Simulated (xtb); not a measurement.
# the pair GaCl···SiH2O: levels of theory compared

Wanted: a comparison of 3 runs (GFN2-xTB, GFN0-xTB, GFN1-xTB) of the pair GaCl···SiH2O. 

The results are computed with xtb 6.7.1.

2 further runs of the same task are left out: 1 that didn't finish, 1 set aside as unsound or not needed.

## Step 1: The structure to begin with

GaSiH2ClO: 6 atoms, total charge 0, spin state singlet. Geometry: optimised at GFN2-xTB.

Bond lengths: Cl1–Ga2 2.228 Å, O3–Si4 1.515 Å, Si4–H5 1.455 Å, Si4–H6 1.457 Å. Angles: O3–Si4–H5 122.6°, O3–Si4–H6 122.1°, H5–Si4–H6 115.2°.

## Step 2: Energy and forces at GFN2-xTB (run 1)

Input file geom.xyz:

```xyz
6
start
Cl    -0.74581    -2.81522    -0.19848
Ga    -1.16970    -1.72382     1.69692
O     -0.15494     0.31158     0.73759
Si     0.48558     1.10093    -0.38593
H      1.92552     1.15264    -0.58665
H     -0.29867     1.90979    -1.30965
```

The run is started by

```
$ xtb geom.xyz --grad --json --gfn 2 > out.txt 2> xtb.err
```

What it wrote:

```text
* xtb version 6.7.1
[...]
          :  # basis functions                  36          :
[...]
          :  # electrons                        22          :
[...]
          :  Hamiltonian                  GFN2-xTB          :
[...]
          :  net charge                          0          :
          :  unpaired electrons                  0          :
[...]
   *** convergence criteria satisfied after 14 iterations ***
[...]
         ::                     SUMMARY                     ::
         :::::::::::::::::::::::::::::::::::::::::::::::::::::
         :: total energy             -12.730815387416 Eh    ::
         :: gradient norm              0.001850535702 Eh/a0 ::
         :: HOMO-LUMO gap              1.779729621550 eV    ::
         ::.................................................::
         :: SCC energy               -12.785981579743 Eh    ::
         :: -> isotropic ES            0.050760321799 Eh    ::
         :: -> anisotropic ES          0.006801451886 Eh    ::
         :: -> anisotropic XC         -0.011628149841 Eh    ::
         :: -> dispersion             -0.004418829056 Eh    ::
         :: repulsion energy           0.055166192327 Eh    ::
         :: add. restraining           0.000000000000 Eh    ::
         :: total charge              -0.000000000000 e     ::
         :::::::::::::::::::::::::::::::::::::::::::::::::::::
[...]
        11        2.0000           -0.3477269              -9.4621 (HOMO)
        12                         -0.2823230              -7.6824 (LUMO)
[...]
     #   Z          covCN         q      C6AA      α(0)
     1  17 Cl       0.785    -0.397   111.922    16.183
     2  31 Ga       0.990     0.233   319.357    45.640
     3   8 O        0.976    -0.339    20.451     6.066
     4  14 Si       2.612     0.522   174.246    28.979
     5   1 H        0.921    -0.009     3.216     2.805
     6   1 H        0.920    -0.011     3.249     2.819
[...]
     #   Z sym  total        # sym  WBO       # sym  WBO       # sym  WBO
 ---------------------------------------------------------------------------
     1  17 Cl   1.106 --     2 Ga   1.099
     2  31 Ga   1.443 --     1 Cl   1.099     3 O    0.286
     3   8 O    2.431 --     4 Si   2.058     2 Ga   0.286
     4  14 Si   3.904 --     3 O    2.058     5 H    0.896     6 H    0.896
     5   1 H    1.000 --     4 Si   0.896
     6   1 H    1.000 --     4 Si   0.896
 ---------------------------------------------------------------------------
[...]
molecular dipole:
                 x           y           z       tot (Debye)
 q only:        0.596       2.180       0.079
   full:        0.774       2.499      -0.153       6.662
molecular quadrupole (traceless):
[...]
          | TOTAL ENERGY              -12.730815387416 Eh   |
          | GRADIENT NORM               0.001850535702 Eh/α |
          | HOMO-LUMO GAP               1.779729621550 eV   |
           -------------------------------------------------
[...]
```

Standard error:

```text
normal termination of xtb
```

Wall time 0.033 s (1 thread of Intel Xeon Platinum 8375C at 2.90GHz (Ice Lake), shared host).

## Step 3: Energy and forces at GFN0-xTB (run 2)

Input file detailed.inp:

```
$chrg 0
$spin 0
$end
```

Input file mol.xyz:

```xyz
6

Cl    -0.74581    -2.81522    -0.19848
Ga    -1.16970    -1.72382     1.69692
O     -0.15494     0.31158     0.73759
Si     0.48558     1.10093    -0.38593
H      1.92552     1.15264    -0.58665
H     -0.29867     1.90979    -1.30965
```

The run is started by

```
$ xtb mol.xyz --gfn 0 --grad -I detailed.inp | tee mol.out
```

What it wrote:

```text
* xtb version 6.7.1
[...]
          :  # basis functions                  38          :
[...]
          :  # electrons                        22          :
[...]
 Zeroth order Hamiltonian       ...        0 min,  0.000 sec ( 11.278%)
[...]
         ::                     SUMMARY                     ::
         :::::::::::::::::::::::::::::::::::::::::::::::::::::
         :: total energy             -11.731036760987 Eh    ::
         :: gradient norm              0.068171871362 Eh/a0 ::
         :: HOMO-LUMO gap              2.308975834197 eV    ::
         ::.................................................::
         :: H0 energy                -11.633382877201 Eh    ::
         :: repulsion energy           0.056015714345 Eh    ::
         :: electrostat energy        -0.151945263964 Eh    ::
         :: -> Gsolv                   0.000000000000 Eh    ::
         ::    -> Gsasa                0.000000000000 Eh    ::
         ::    -> Gshift               0.000000000000 Eh    ::
         :: dispersion energy         -0.001724334167 Eh    ::
         :: short-range corr.          0.000000000000 Eh    ::
         :: add. restraining           0.000000000000 Eh    ::
         :: total charge              -0.000000000000 e     ::
         :::::::::::::::::::::::::::::::::::::::::::::::::::::
[...]
        11        2.0000           -0.3773078             -10.2671 (HOMO)
        12                         -0.2924545              -7.9581 (LUMO)
[...]
     #   Z          covCN         q      C6AA      α(0)
     1  17 Cl       0.785    -0.317   107.139    15.821
     2  31 Ga       0.990     0.595   392.479    48.379
     3   8 O        0.976    -0.727    29.291     7.264
     4  14 Si       2.612     0.681   190.777    29.601
     5   1 H        0.921    -0.116     6.149     3.878
     6   1 H        0.920    -0.116     6.155     3.880
[...]
     #   Z sym  total        # sym  WBO       # sym  WBO       # sym  WBO
 ---------------------------------------------------------------------------
     1  17 Cl   0.588 --     2 Ga   0.582
     2  31 Ga   0.793 --     1 Cl   0.582     3 O    0.194
     3   8 O    2.004 --     4 Si   1.774     2 Ga   0.194
     4  14 Si   3.613 --     3 O    1.774     5 H    0.912     6 H    0.911
     5   1 H    0.944 --     4 Si   0.912
     6   1 H    0.943 --     4 Si   0.911
 ---------------------------------------------------------------------------
[...]
          | TOTAL ENERGY              -11.731036760987 Eh   |
          | GRADIENT NORM               0.068171871362 Eh/α |
          | HOMO-LUMO GAP               2.308975834197 eV   |
           -------------------------------------------------
[...]
```

Standard error:

```text
normal termination of xtb
```

Wall time 0.029 s (1 thread of Intel Xeon Platinum 8375C at 2.90GHz (Ice Lake), shared host).

## Step 4: Energy and gradient at GFN1-xTB (run 3)

detailed.inp is that of step 3.

Input file input.xyz:

```xyz
6
ClGaH2OSi
Cl    -0.74581000    -2.81522000    -0.19848000
Ga    -1.16970000    -1.72382000     1.69692000
O     -0.15494000     0.31158000     0.73759000
Si     0.48558000     1.10093000    -0.38593000
H      1.92552000     1.15264000    -0.58665000
H     -0.29867000     1.90979000    -1.30965000
```

The run is started by

```
$ xtb --gfn 1 --grad -I detailed.inp --json -- input.xyz > run.log
```

What it wrote:

```text
* xtb version 6.7.1
[...]
          :  # basis functions                  38          :
[...]
          :  # electrons                        22          :
[...]
          :  Hamiltonian                  GFN1-xTB          :
[...]
          :  net charge                          0          :
          :  unpaired electrons                  0          :
[...]
   *** convergence criteria satisfied after 11 iterations ***
[...]
         ::                     SUMMARY                     ::
         :::::::::::::::::::::::::::::::::::::::::::::::::::::
         :: total energy             -13.352500333704 Eh    ::
         :: gradient norm              0.046049552791 Eh/a0 ::
         :: HOMO-LUMO gap              2.561347783151 eV    ::
         ::.................................................::
         :: SCC energy               -13.410885798824 Eh    ::
         :: -> electrostatic           0.044323421861 Eh    ::
         :: repulsion energy           0.060727312233 Eh    ::
         :: dispersion energy         -0.002341847113 Eh    ::
         :: halogen bond corr.         0.000000000000 Eh    ::
         :: add. restraining           0.000000000000 Eh    ::
         :: total charge               0.000000000000 e     ::
         :::::::::::::::::::::::::::::::::::::::::::::::::::::
[...]
        11        2.0000           -0.3787450             -10.3062 (HOMO)
        12                         -0.2846172              -7.7448 (LUMO)
[...]
     #   Z sym  total        # sym  WBO       # sym  WBO       # sym  WBO
 ---------------------------------------------------------------------------
     1  17 Cl   1.117 --     2 Ga   1.097
     2  31 Ga   1.364 --     1 Cl   1.097     3 O    0.236
     3   8 O    2.458 --     4 Si   2.175     2 Ga   0.236
     4  14 Si   4.065 --     3 O    2.175     5 H    0.927     6 H    0.926
     5   1 H    0.999 --     4 Si   0.927
     6   1 H    0.999 --     4 Si   0.926
 ---------------------------------------------------------------------------
[...]
          | TOTAL ENERGY              -13.352500333704 Eh   |
          | GRADIENT NORM               0.046049552791 Eh/α |
          | HOMO-LUMO GAP               2.561347783151 eV   |
           -------------------------------------------------
[...]
```

Standard error:

```text
normal termination of xtb
```

Wall time 0.03 s (1 thread of Intel Xeon Platinum 8375C at 2.90GHz (Ice Lake), shared host).

## Step 5: Overview of the runs

| run | level | energy (Eh) | dipole moment (D) | HOMO energy (eV) | LUMO energy (eV) | wall time |
| --- | --- | --- | --- | --- | --- | --- |
| 1 | GFN2-xTB | -12.730815 | 6.66 | -9.46 | -7.68 | 0.033 s |
| 2 | GFN0-xTB | -11.731037 | 7.17 | -10.27 | -7.96 | 0.029 s |
| 3 | GFN1-xTB | -13.352500 | 7.08 | -10.31 | -7.74 | 0.03 s |

## Step 6: Summary of results

| quantity | value |
| --- | --- |
| run 3: total energy | -13.35250 Eh |
| run 3: dipole moment | 7.08 D |
| run 3: HOMO energy | -10.31 eV |
| run 3: LUMO energy | -7.74 eV |
| run 3: HOMO–LUMO gap | 2.56 eV |
| run 3: dispersion energy | -6.15 kJ/mol |
| run 3: largest force on an atom | 1.534 eV/Å |

**Reading.** The dipole moment (its size) runs from 6.66 D (GFN2-xTB) to 7.17 D (GFN0-xTB). The HOMO–LUMO gap runs from 1.78 eV (GFN2-xTB) to 2.56 eV (GFN1-xTB). Force-field and semi-empirical energies have zeros of their own, so their totals don't compare. All runs together took 0.092 s, the longest 0.033 s.
